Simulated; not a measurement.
# W2N3: the cost of one run

Computed with an electronic-structure code (DFT PBE, scalar-relativistic, plane waves, PAW, unless a step's input says otherwise).

4 further runs of the same task are left out: 4 set aside as unsound or not needed.

## Step 1: Starting point

The structure is cubic, space group Pn-3m (No. 224). The conventional cell has a = 4.896 Å, b = 4.896 Å, c = 4.896 Å, α = 90.00°, β = 90.00°, γ = 90.00°. Around W (site symmetry -3m) lie 6 N at 2.12 Å. Around N (site symmetry -42m) lie 4 W at 2.12 Å.

As a file:

```cif
data_structure
_symmetry_space_group_name_H-M 'Pn-3m:1'
_symmetry_Int_Tables_number 224
_cell_length_a 4.8959
_cell_length_b 4.8959
_cell_length_c 4.8959
_cell_angle_alpha 90.000
_cell_angle_beta 90.000
_cell_angle_gamma 90.000
_cell_volume 117.35
loop_
_atom_site_label
_atom_site_type_symbol
_atom_site_symmetry_multiplicity
_atom_site_Wyckoff_symbol
_atom_site_fract_x
_atom_site_fract_y
_atom_site_fract_z
_atom_site_occupancy
W1 W 4 b 0.25000 0.25000 0.25000 1
N1 N 6 d 0.00000 0.50000 0.50000 1
```

This is candidate A: Mg3P2 type (Pn-3m, No. 224).

(A quick probe on a coarse mesh, which set the mesh and smearing, is not shown.)

## Step 3: Coarse relaxation (candidate A)

input.yaml reads:

```yaml
crystal:
  lattice:
    - [4.8958935624, 0.0, 0.0]
    - [0.0, 4.8958935624, 0.0]
    - [0.0, 0.0, 4.8958935624]
  atoms:
    - { symbol: W, position: [0.25, 0.25, 0.25] }
    - { symbol: W, position: [0.25, 0.75, 0.75] }
    - { symbol: W, position: [0.75, 0.75, 0.25] }
    - { symbol: W, position: [0.75, 0.25, 0.75] }
    - { symbol: "N", position: [0.0, 0.5, 0.5] }
    - { symbol: "N", position: [0.0, 0.5, 0.0] }
    - { symbol: "N", position: [0.5, 0.0, 0.5] }
    - { symbol: "N", position: [0.0, 0.0, 0.5] }
    - { symbol: "N", position: [0.5, 0.0, 0.0] }
    - { symbol: "N", position: [0.5, 0.5, 0.0] }
basis:
  ecutwfc: 420
kpoints:
  mp_grid: { grid: [4, 4, 4] }
hamiltonian:
  xc: pbe
scf:
  occupations: { method: gaussian, width: 0.1 }
  lower_state_search: "off"
output:
  forces: true
  stress: true
  eigenvalues: true
relax:
  adjacent_minimum: "off"
  f_tol: 0.04
  max_steps: 70
  cell: { stress_tol: 0.4 }
```

Started as:

```
> dft run input.yaml --threads 1 --pin off --max-ram 2560MiB --backend cpu --events-out ev --progress --plain --runs-dir out
```

What time and memory should one allow on 1 thread of Intel Xeon Platinum 8259CL at 2.50GHz (Skylake/Cascade Lake), shared host?

About 28 s, with a peak of 0.45 GiB.
